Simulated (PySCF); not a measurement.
**BiBr (triplet): changing the method**

Starting from one script, swap the method and compare what comes out for BiBr (triplet).

Program: PySCF 2.14.0. Level of theory: method and basis as typed in the scripts. These are calculated values, not measurements.

4 further runs of the same task are left out: 4 that didn't finish.

## 1. The starting structure

BiBr (triplet): 2 atoms, charge 0, spin multiplicity 3.

Bond lengths: Bi1–Br2 2.575 Å.

## 2. The base run

input.py

```python
from pyscf import gto, scf

mol = gto.M(
    atom='Bi 0 0 0; Br 0 0 2.575',
    basis='sbkjc',
    ecp={'Bi': 'sbkjc', 'Br': 'sbkjc'},
    charge=0,
    spin=2,
    verbose=3,
)
mf = scf.UHF(mol)
mf.kernel()
mf.mulliken_pop()
mf.dip_moment()
print('orbital energies (hartree):', [e[max(0, n-3):n+3].round(4) for e, n in zip(mf.mo_energy, mol.nelec)])
```

The run is started by

```console
> OMP_NUM_THREADS=1 python input.py
```

Its log is not repeated here.

Base result: E(SCF) = -18.484280 Eh, ⟨S²⟩ = 2.014, μ = 4.21 D.

The bond length is a typed value, not an optimised one. The triplet is typed in the script; nothing here shows that it is the ground state.

## 3. Geometry optimisation

Variant 1 changes step after the SCF: analyze → optimize.

input.py

```python
from pyscf import gto, scf
from pyscf.geomopt.geometric_solver import optimize

mol = gto.M(
    atom='Bi 0 0 0; Br 0 0 2.575',
    basis='sbkjc',
    ecp={'Bi': 'sbkjc', 'Br': 'sbkjc'},
    charge=0,
    spin=2,
    verbose=3,
)
mf = scf.UHF(mol)
mf.kernel()
mol_eq = optimize(mf, maxsteps=30)
print('optimised geometry (angstrom)')
print(mol_eq.tostring('raw'))
print('orbital energies (hartree):', [e[max(0, n-3):n+3].round(4) for e, n in zip(mf.mo_energy, mol.nelec)])
```

The run is started by

```console
> OMP_NUM_THREADS=1 python input.py
```

What it wrote:

```text
converged SCF energy = -18.484280071892  <S^2> = 2.0142567  2S+1 = 3.0094895
input.py

Current date and time:

#|     Arguments passed to driver run_optimizer():      |#
logIni                    <dir>
maxiter                   30
----------------------------------------------------------
Custom engine selected.
Bonds will be generated from interatomic distances less than 1.20 times sum of covalent radii
6 internal coordinates being used (instead of 6 Cartesians)
Internal coordinate system (atoms numbered from 1):
Distance 1-2
Translation-X 1-2
Translation-Y 1-2
Translation-Z 1-2
Rotation-A 1-2
Rotation-B 1-2
Rotation-C 1-2
> ===== Optimization Info: ====
> Job type: Energy minimization
> Maximum number of optimization cycles: 30
> Initial / maximum trust radius (Angstrom): 0.100 / 0.300
> Convergence Criteria:
> Will converge when all 5 criteria are reached:
>  |Delta-E| < 1.00e-06
>  RMS-Grad  < 3.00e-04
>  Max-Grad  < 4.50e-04
>  RMS-Disp  < 1.20e-03
>  Max-Disp  < 1.80e-03
> === End Optimization Info ===

Geometry optimization cycle 1
Cartesian coordinates (Angstrom)
 Atom        New coordinates             dX        dY        dZ
  Bi   0.000000   0.000000   0.000000    0.000000  0.000000  0.000000
  Br   0.000000   0.000000   2.575000    0.000000  0.000000  0.000000

WARN: Mole.unit (angstrom) is changed to Bohr

converged SCF energy = -18.4842800718956  <S^2> = 2.0142572  2S+1 = 3.0094898
--------------- UHF_Scanner gradients ---------------
         x                y                z
0 Bi    -0.0000000000    -0.0000000000     0.0204798843
1 Br     0.0000000000     0.0000000000    -0.0204798843
----------------------------------------------
cycle 1: E = -18.4842800719  dE = -18.4843  norm(grad) = 0.0289629
Step    0 : Gradient = 2.048e-02/2.048e-02 (rms/max) Energy = -18.4842800719
Hessian Eigenvalues: 5.00000e-02 5.00000e-02 5.00000e-02 ... 5.00000e-02 5.00000e-02 7.91562e-02

Geometry optimization cycle 2
Cartesian coordinates (Angstrom)
 Atom        New coordinates             dX        dY        dZ
  Bi   0.000000   0.000000  -0.068456    0.000000  0.000000 -0.068456
  Br  -0.000000  -0.000000   2.643456   -0.000000 -0.000000  0.068456
converged SCF energy = -18.4860081804072  <S^2> = 2.0340765  2S+1 = 3.0226323
--------------- UHF_Scanner gradients ---------------
         x                y                z
0 Bi    -0.0000000000     0.0000000000    -0.0047689239
1 Br     0.0000000000    -0.0000000000     0.0047689239
----------------------------------------------
cycle 2: E = -18.4860081804  dE = -0.00172811  norm(grad) = 0.00674428
Step    1 : Displace = 6.846e-02/6.846e-02 (rms/max) Trust = 1.000e-01 (=) Grad = 4.769e-03/4.769e-03 (rms/max) E (change) = -18.4860081804 (-1.728e-03) Quality = 0.652
Hessian Eigenvalues: 5.00000e-02 5.00000e-02 5.00000e-02 ... 5.00000e-02 5.00000e-02 9.75885e-02

Geometry optimization cycle 3
Cartesian coordinates (Angstrom)
 Atom        New coordinates             dX        dY        dZ
  Bi   0.000000  -0.000000  -0.055526    0.000000 -0.000000  0.012930
  Br  -0.000000   0.000000   2.630526   -0.000000  0.000000 -0.012930
converged SCF energy = -18.4861520479513  <S^2> = 2.0285466  2S+1 = 3.0189711
--------------- UHF_Scanner gradients ---------------
         x                y                z
0 Bi     0.0000000000    -0.0000000000    -0.0010452085
1 Br    -0.0000000000     0.0000000000     0.0010452085
----------------------------------------------
cycle 3: E = -18.486152048  dE = -0.000143868  norm(grad) = 0.00147815
Step    2 : Displace = 1.293e-02/1.293e-02 (rms/max) Trust = 1.000e-01 (=) Grad = 1.045e-03/1.045e-03 (rms/max) E (change) = -18.4861520480 (-1.439e-04) Quality = 1.235
Hessian Eigenvalues: 5.00000e-02 5.00000e-02 5.00000e-02 ... 5.00000e-02 5.00000e-02 7.61999e-02

Geometry optimization cycle 4
Cartesian coordinates (Angstrom)
 Atom        New coordinates             dX        dY        dZ
  Bi   0.000000  -0.000000  -0.051897   -0.000000  0.000000  0.003629
  Br  -0.000000   0.000000   2.626897    0.000000 -0.000000 -0.003629
converged SCF energy = -18.4861587044719  <S^2> = 2.0271892  2S+1 = 3.0180717
--------------- UHF_Scanner gradients ---------------
         x                y                z
0 Bi    -0.0000000000    -0.0000000000     0.0000808407
1 Br     0.0000000000     0.0000000000    -0.0000808407
----------------------------------------------
cycle 4: E = -18.4861587045  dE = -6.65652e-06  norm(grad) = 0.000114326
Step    3 : Displace = 3.629e-03/3.629e-03 (rms/max) Trust = 1.414e-01 (+) Grad = 8.084e-05/8.084e-05 (rms/max) E (change) = -18.4861587045 (-6.657e-06) Quality = 0.929
Hessian Eigenvalues: 5.00000e-02 5.00000e-02 5.00000e-02 ... 5.00000e-02 5.00000e-02 8.20935e-02

Geometry optimization cycle 5
Cartesian coordinates (Angstrom)
 Atom        New coordinates             dX        dY        dZ
  Bi   0.000000   0.000000  -0.052158    0.000000  0.000000 -0.000261
  Br  -0.000000  -0.000000   2.627158   -0.000000 -0.000000  0.000261
converged SCF energy = -18.4861587427144  <S^2> = 2.0272395  2S+1 = 3.0181051
--------------- UHF_Scanner gradients ---------------
         x                y                z
0 Bi    -0.0000000000    -0.0000000000    -0.0000050696
1 Br     0.0000000000     0.0000000000     0.0000050696
----------------------------------------------
cycle 5: E = -18.4861587427  dE = -3.82426e-08  norm(grad) = 7.16946e-06
Step    4 : Displace = 2.606e-04/2.606e-04 (rms/max) Trust = 2.000e-01 (+) Grad = 5.070e-06/5.070e-06 (rms/max) E (change) = -18.4861587427 (-3.824e-08) Quality = 0.961
Hessian Eigenvalues: 5.00000e-02 5.00000e-02 5.00000e-02 ... 5.00000e-02 5.00000e-02 8.20935e-02
Converged! =D

    #| If this code has benefited your research, please support us by citing: |#
    #| Wang, L.-P.; Song, C.C. (2016) "Geometry optimization made simple with |#
    #| translation and rotation coordinates", J. Chem, Phys. 144, 214108.     |#
    #|                                     |#
optimised geometry (angstrom)
Bi          0.00000000        0.00000000       -0.05215776
Br         -0.00000000       -0.00000000        2.62715776
orbital energies (hartree): [array([-0.4222, -0.3283, -0.3283,  0.0099,  0.1695,  0.1695]), array([-0.4148, -0.405 , -0.405 , -0.0017, -0.0017,  0.0384])]
```

It took 2.2 s on 1 thread of Arm Neoverse V2, shared host.

This run: at the starting geometry E(SCF) = -18.484280 Eh (no change), ⟨S²⟩ = 2.014, optimised bond 2.679 Å in 5 steps; the optimisation lowers the energy by 0.051 eV.

Step by step:

```
step  energy from step 1 (hartree)
   1                      0.000000
   2                     -0.001728
   3                     -0.001872
   4                     -0.001879
   5                     -0.001879
```

The bond:

```
   bond  before (Å)  after (Å)  change (Å)
Bi1–Br2       2.575      2.679      +0.104
```

## 4. Pbe0 (UKS)

Variant 2 changes functional: none (Hartree–Fock) → pbe0; SCF type: UHF → UKS.

input.py: that of step 2 with these lines changed.

```diff
@@ -1,2 +1,2 @@
-from pyscf import gto, scf
+from pyscf import gto, dft
 
@@ -10,3 +10,3 @@
 )
-mf = scf.UHF(mol)
+mf = dft.UKS(mol, xc='pbe0')
 mf.kernel()
```

The run is started by

```console
> OMP_NUM_THREADS=1 python input.py
```

What it wrote:

```text
converged SCF energy = -18.8641936374401  <S^2> = 2.0037462  2S+1 = 3.0024964
 ** Mulliken pop       alpha | beta **
pop of  0 Bi 6s        0.96999 | 0.97199
pop of  0 Bi 7s        0.04269 | 0.02755
pop of  0 Bi 6px       0.89674 | 0.05311
pop of  0 Bi 6py       0.89674 | 0.05311
pop of  0 Bi 6pz       0.34473 | 0.29227
pop of  0 Bi 7px       0.10628 | 0.00463
pop of  0 Bi 7py       0.10628 | 0.00463
pop of  0 Bi 7pz      -0.02209 | -0.02128
pop of  1 Br 4s        0.88267 | 0.88114
pop of  1 Br 5s        0.11109 | 0.11404
pop of  1 Br 4px       0.76269 | 0.70079
pop of  1 Br 4py       0.76269 | 0.70079
pop of  1 Br 4pz       0.56908 | 0.61582
pop of  1 Br 5px       0.23429 | 0.24147
pop of  1 Br 5py       0.23429 | 0.24147
pop of  1 Br 5pz       0.10184 | 0.11846
In total             7.00000 | 5.00000
 ** Mulliken atomic charges   ( Nelec_alpha | Nelec_beta ) **
charge of  0Bi =      0.27263  (     3.34135      1.38602 )
charge of  1Br =     -0.27263  (     3.65865      3.61398 )
Dipole moment(X, Y, Z, Debye):  0.00000,  0.00000, -3.14642
orbital energies (hartree): [array([-0.3251, -0.2363, -0.2363, -0.0856,  0.1011,  0.1011]), array([-0.343 , -0.3092, -0.3092, -0.1153, -0.1153, -0.0632])]
```

It took 1.1 s on 1 thread of Arm Neoverse V2, shared host; peak memory 0.14 GiB.

This run: E(SCF) = -18.864194 Eh, ⟨S²⟩ = 2.004, μ = 3.15 D.

## 5. X3lyp (UKS)

Variant 3 changes functional: none (Hartree–Fock) → x3lyp; SCF type: UHF → UKS.

input.py: that of step 2 with these lines changed.

```diff
@@ -1,2 +1,2 @@
-from pyscf import gto, scf
+from pyscf import gto, dft
 
@@ -10,3 +10,3 @@
 )
-mf = scf.UHF(mol)
+mf = dft.UKS(mol, xc='x3lyp')
 mf.kernel()
```

The run is started by

```console
> OMP_NUM_THREADS=1 python input.py
```

What it wrote:

```text
converged SCF energy = -18.8331404344239  <S^2> = 2.0026916  2S+1 = 3.0017939
 ** Mulliken pop       alpha | beta **
pop of  0 Bi 6s        0.97358 | 0.96905
pop of  0 Bi 7s        0.03983 | 0.03246
pop of  0 Bi 6px       0.89291 | 0.05736
pop of  0 Bi 6py       0.89291 | 0.05736
pop of  0 Bi 6pz       0.33227 | 0.29035
pop of  0 Bi 7px       0.11054 | 0.00822
pop of  0 Bi 7py       0.11054 | 0.00822
pop of  0 Bi 7pz      -0.02131 | -0.01839
pop of  1 Br 4s        0.88629 | 0.88431
pop of  1 Br 5s        0.10687 | 0.11008
pop of  1 Br 4px       0.76302 | 0.69364
pop of  1 Br 4py       0.76302 | 0.69364
pop of  1 Br 4pz       0.57974 | 0.61431
pop of  1 Br 5px       0.23353 | 0.24077
pop of  1 Br 5py       0.23353 | 0.24077
pop of  1 Br 5pz       0.10273 | 0.11784
In total             7.00000 | 5.00000
 ** Mulliken atomic charges   ( Nelec_alpha | Nelec_beta ) **
charge of  0Bi =      0.26410  (     3.33128      1.40462 )
charge of  1Br =     -0.26410  (     3.66872      3.59538 )
Dipole moment(X, Y, Z, Debye): -0.00000,  0.00000, -3.09914
orbital energies (hartree): [array([-0.3157, -0.2257, -0.2257, -0.0853,  0.0984,  0.0984]), array([-0.3351, -0.3009, -0.3009, -0.1233, -0.1233, -0.0684])]
```

Wall time 1.3 s (1 thread of Arm Neoverse V2, shared host).

This run: E(SCF) = -18.833140 Eh, ⟨S²⟩ = 2.003, μ = 3.10 D.

## 6. SCF alone

Variant 4 changes step after the SCF: analyze → none.

input.py: that of step 2 with these lines changed.

```diff
@@ -12,3 +12,2 @@
 mf.kernel()
-mf.mulliken_pop()
 mf.dip_moment()
```

The run is started by

```console
> OMP_NUM_THREADS=1 python input.py
```

What it wrote:

```text
WARN: HOMO -0.0879222804745485 >= LUMO -0.0879222804745489

converged SCF energy = -18.484280071892  <S^2> = 2.0142567  2S+1 = 3.0094895
Dipole moment(X, Y, Z, Debye): -0.00000,  0.00000, -4.20673
orbital energies (hartree): [array([-0.4222, -0.3283, -0.3283,  0.0099,  0.1695,  0.1695]), array([-0.4148, -0.405 , -0.405 , -0.0017, -0.0017,  0.0384])]
```

Run time: 0.53 s. Hardware: 1 thread of Arm Neoverse V2, shared host.

This run: E(SCF) = -18.484280 Eh (no change), ⟨S²⟩ = 2.014, μ = 4.21 D.

## 7. Comparison

```
                  run  E(SCF) (hartree)  from base (eV)  SCF dipole (D)            after the SCF
                 base        -18.484280               0            4.21                      n/a
geometry optimisation        -18.484280          0.0000             n/a  bond 2.679 Å, -0.051 eV
           pbe0 (UKS)        -18.864194  not comparable            3.15                      n/a
          x3lyp (UKS)        -18.833140  not comparable            3.10                      n/a
            SCF alone        -18.484280          0.0000            4.21                      n/a
```

SCF columns refer to the geometry typed in the script.

Wall time on 1 thread of Arm Neoverse V2, shared host, start-up included: base 0.59 s; geometry optimisation 2.2 s; pbe0 (UKS) 1.1 s; x3lyp (UKS) 1.3 s; SCF alone 0.53 s.

In words: Total energies of different functionals can't be compared with each other; differences within one functional can.
